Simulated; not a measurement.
# C6H5ClO3Ru: the cost of one run

Program: an electronic-structure code. Level of theory: DFT B3LYP, Gaussian basis def2-svp. These are calculated values, not measurements.

### Step 1. The structure to begin with

Bond lengths (14 of 17 bonds, heavy atoms first): Ru1–C2 2.260 Å, Ru1–C3 2.260 Å, Ru1–C4 2.170 Å, C2–C4 1.416 Å, C3–C4 1.416 Å, Ru1–C10 1.940 Å, C10–O11 1.140 Å, Ru1–C12 1.940 Å, C12–O13 1.140 Å, Ru1–C14 1.940 Å, C14–O15 1.140 Å, Ru1–Cl16 2.420 Å, C4–H5 1.080 Å, C2–H6 1.080 Å. Angles (14 of 42 angles, heavy atoms first): Ru1–C2–C4 67.9°, C2–Ru1–C3 66.0°, C2–Ru1–C4 37.2°, C2–Ru1–C10 173.7°, C2–Ru1–C12 107.7°, C2–Ru1–C14 90.0°, C2–Ru1–Cl16 90.0°, C3–Ru1–C4 37.2°, C3–Ru1–C10 107.7°, C3–Ru1–C12 173.7°, C3–Ru1–C14 90.0°, C3–Ru1–Cl16 90.0°, C4–Ru1–C10 137.3°, C4–Ru1–C12 137.3°.

Coordinates:

```xyz
16

Ru    0.0000    0.0000    0.0000
C     2.2106    0.4699    0.0000
C     0.4699    2.2106    0.0000
C     1.4571    1.4571    0.6800
H     2.0304    2.0304    1.3935
H     2.6187    0.6917   -0.9750
H     2.8132   -0.2231    0.5685
H    -0.2231    2.8132    0.5685
H     0.6917    2.6187   -0.9750
C    -1.9304   -0.1930    0.0000
O    -3.0647   -0.3065    0.0000
C    -0.1930   -1.9304    0.0000
O    -0.3065   -3.0647    0.0000
C     0.0000    0.0000    1.9400
O     0.0000    0.0000    3.0800
Cl    0.0000    0.0000   -2.4200
```

### Step 2. Relaxing the atoms: C6H5ClO3Ru

Input file input.yaml:

```yaml
relax:
  f_tol: 0.001
  max_steps: 200
crystal:
  periodic: [false, false, false]
  atoms:
    - { symbol: Ru, position_ang: [0.0, 0.0, 0.0] }
    - { symbol: C, position_ang: [2.21061, 0.46988, 0.0] }
    - { symbol: C, position_ang: [0.46988, 2.21061, 0.0] }
    - { symbol: C, position_ang: [1.45713, 1.45713, 0.68003] }
    - { symbol: H, position_ang: [2.03043, 2.03043, 1.39351] }
    - { symbol: H, position_ang: [2.61872, 0.69169, -0.97501] }
    - { symbol: H, position_ang: [2.81316, -0.22307, 0.56846] }
    - { symbol: H, position_ang: [-0.22307, 2.81316, 0.56846] }
    - { symbol: H, position_ang: [0.69169, 2.61872, -0.97501] }
    - { symbol: C, position_ang: [-1.93037, -0.19304, 0.0] }
    - { symbol: O, position_ang: [-3.06471, -0.30647, 0.0] }
    - { symbol: C, position_ang: [-0.19304, -1.93037, 0.0] }
    - { symbol: O, position_ang: [-0.30647, -3.06471, 0.0] }
    - { symbol: C, position_ang: [0.0, 0.0, 1.94] }
    - { symbol: O, position_ang: [0.0, 0.0, 3.08] }
    - { symbol: Cl, position_ang: [0.0, 0.0, -2.42] }
basis:
  gaussian: { orbitals: def2-svp }
hamiltonian:
  xc: { name: B3LYP }
```

On the command line:

```console
dft run input.yaml --threads 4 --pin off --max-ram 6144MiB --backend cpu --events-out ev --progress --plain --runs-dir out
```

**Question.** How long does this run take on 4 threads of Arm Neoverse N1, shared host, and how much memory does it need?

About 3.9 min, with a peak of 0.88 GiB.
